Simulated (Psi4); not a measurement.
# UPBE/cc-pVTZ (sweep point 7) run of GeH2F (SMILES [F][GeH2])

Aim: the vertical electron affinity of GeH2F at UPBE/cc-pVTZ (sweep point 7), from 2 runs. 

Program for the calculation: Psi4 1.11.

4 further runs of the same task are left out: 4 set aside as unsound or not needed.

## (1) The system as given

GeH2F: 4 atoms, total charge 0, spin state doublet. SMILES: `[F][GeH2]`. Geometry: relaxed at PBE0-D4/def2-TZVP.

Bond lengths: F1–Ge2 1.745 Å, Ge2–H3 1.549 Å, Ge2–H4 1.549 Å. Angles: F1–Ge2–H3 105.4°, F1–Ge2–H4 105.4°, H3–Ge2–H4 113.3°.

## (2) A single-point energy at UPBE/cc-pVTZ (sweep point 7)

Contents of calc.dat:

```
memory 1600 MB

molecule molecule1 {
  0 2
  F      0.138200    -0.585400     1.442000
  Ge     0.305700    -0.223200    -0.257100
  H     -1.078800    -0.527800    -0.882000
  H      0.690400     1.276000    -0.323100
  symmetry c1
}

set globals {
  basis                cc-pVTZ
  reference            uks
  puream               true
  scf_type             pk
  dft_radial_points    150
  dft_spherical_points 974
  maxiter              150
}

result = energy('pbe')
```

On the command line:

```bash
$ psi4 -i calc.dat -o calc.out -n 1
```

calc.out:

```text
[...]
  Running in c1 symmetry.
[...]
  Nuclear repulsion =  113.015982835607062
[...]
  Multiplicity = 2
[...]
  Nalpha       = 22
  Nbeta        = 21
[...]
    Number of basis functions: 101
[...]
   @UKS iter   1: -2176.42803446815515   -1.94494e+00   2.16295e-02 DIIS/ADIIS
[...]
   @UKS iter   9: -2177.69304744715646   -5.32787e-08   4.36461e-07 DIIS
[...]
   @S^2 Observed:                7.513095592E-01
[...]
    Orbital Energies [Eh]
    ---------------------
    Alpha Occupied:
       1A   -397.100150     2A    -49.206564     3A    -43.820626
       4A    -43.819661     5A    -43.818679     6A    -24.232489
       7A     -6.004797     8A     -4.221485     9A     -4.219899
      10A     -4.216105    11A     -1.142644    12A     -1.127791
      13A     -1.125662    14A     -1.124139    15A     -1.124059
      16A     -1.036438    17A     -0.513265    18A     -0.380493
      19A     -0.366867    20A     -0.351951    21A     -0.305672
      22A     -0.202971
    Alpha Virtual:
      23A     -0.044598    24A      0.005839    25A      0.027070
[...]
  @UKS Final Energy: -2177.69304744715646
   => Energetics <=
    Nuclear Repulsion Energy =            113.0159828356070619
    One-Electron Energy =               -3259.8535937677447691
    Two-Electron Energy =                1058.9347417504764053
    DFT Exchange-Correlation Energy =     -89.7901782654954417
    Empirical Dispersion Energy =           0.0000000000000000
    VV10 Nonlocal Energy =                  0.0000000000000000
    Total Energy =                      -2177.6930474471564594
[...]
 Multipole Moments:
 ------------------------------------------------------------------------------------
     Multipole            Electronic (a.u.)      Nuclear  (a.u.)        Total (a.u.)
 ------------------------------------------------------------------------------------
 L = 1.  Multiply by 2.5417464519 to convert [e a0] to [Debye]
 Dipole X            :          1.1949442           -1.1518731            0.0430711
 Dipole Y            :         -0.7894588            0.9567052            0.1672464
 Dipole Z            :         -1.2340982            0.5581968           -0.6759013
 Magnitude           :                                                    0.6976167
[...]
```

Wall time 41 s (1 thread of Intel Xeon Platinum 8488C (Sapphire Rapids), shared host); peak memory 1.6 GiB.

## (3) The singlet anion, same level

Contents of calc.inp:

```
memory 1600 mb

molecule system {
  -1 1
  F      0.138200    -0.585400     1.442000
  Ge     0.305700    -0.223200    -0.257100
  H     -1.078800    -0.527800    -0.882000
  H      0.690400     1.276000    -0.323100
  units angstrom
  symmetry c1
}

set basis cc-pVTZ
set puream true
set scf_type pk
set dft_radial_points 150
set dft_spherical_points 974

result, w = energy("pbe", return_wfn=True)
```

On the command line:

```bash
$ psi4 -n 1 calc.inp calc.out
```

calc.out:

```text
[...]
  Running in c1 symmetry.
[...]
  Nuclear repulsion =  113.015982835607062
[...]
  Multiplicity = 1
[...]
  Nalpha       = 22
  Nbeta        = 22
[...]
    Number of basis functions: 101
[...]
   @RKS iter   1: -2176.13789525141510   -1.65480e+00   2.30115e-02 ADIIS/DIIS
[...]
   @RKS iter   9: -2177.73074839075434   -8.93137e-08   6.05957e-07 DIIS
[...]
    Orbital Energies [Eh]
    ---------------------
    Doubly Occupied:
       1A   -396.816263     2A    -48.924458     3A    -43.537883
       4A    -43.537144     5A    -43.536585     6A    -23.988325
       7A     -5.722105     8A     -3.939387     9A     -3.935925
      10A     -3.933094    11A     -0.870033    12A     -0.845543
      13A     -0.842266    14A     -0.840036    15A     -0.839599
      16A     -0.789706    17A     -0.256414    18A     -0.138648
      19A     -0.130460    20A     -0.113671    21A     -0.064368
      22A      0.075698
[...]
  @RKS Final Energy: -2177.73074839075434
   => Energetics <=
    Nuclear Repulsion Energy =            113.0159828356070619
    One-Electron Energy =               -3271.3549155296541358
    Two-Electron Energy =                1070.6392177014079152
    DFT Exchange-Correlation Energy =     -90.0310333981152269
    Empirical Dispersion Energy =           0.0000000000000000
    VV10 Nonlocal Energy =                  0.0000000000000000
    Total Energy =                      -2177.7307483907543428
[...]
 Multipole Moments:
 ------------------------------------------------------------------------------------
     Multipole            Electronic (a.u.)      Nuclear  (a.u.)        Total (a.u.)
 ------------------------------------------------------------------------------------
 L = 1.  Multiply by 2.5417464519 to convert [e a0] to [Debye]
 Dipole X            :          0.9079888           -1.1518731           -0.2438843
 Dipole Y            :         -0.7754796            0.9567052            0.1812256
 Dipole Z            :         -0.3707795            0.5581968            0.1874173
 Magnitude           :                                                    0.3569979
[...]
```

Run time: 33 s. Hardware: 1 thread of Intel Xeon Platinum 8488C (Sapphire Rapids), shared host; peak memory 1.6 GiB.

## (4) Outcome

Level: UPBE/cc-pVTZ (sweep point 7).

```
                                                            quantity           value
                                         doublet GeH2F: total energy  -2177.69305 Eh
                                        doublet GeH2F: dipole moment          1.77 D
                   doublet GeH2F: HOMO energy (highest over α and β)        -5.52 eV
                    doublet GeH2F: LUMO energy (lowest over α and β)        -4.12 eV
                                                 doublet GeH2F: ⟨S²⟩           0.751
                                         singlet anion: total energy  -2177.73075 Eh
                                          singlet anion: HOMO energy         2.06 eV
                                          singlet anion: LUMO energy         4.93 eV
singlet anion: HOMO–LUMO gap (to an unbound level, set by the basis)         2.87 eV
                   vertical electron affinity (to the singlet anion)        1.026 eV
```

In words: At fixed nuclei the extra electron is bound by 1.03 eV (24 kcal/mol). The basis has no diffuse functions, so the error can be as large as this value. The HOMO (singlet anion) lies at positive energy, 2.06 eV, as semi-local functionals often give for anions; only total energies tell whether the electron is bound.
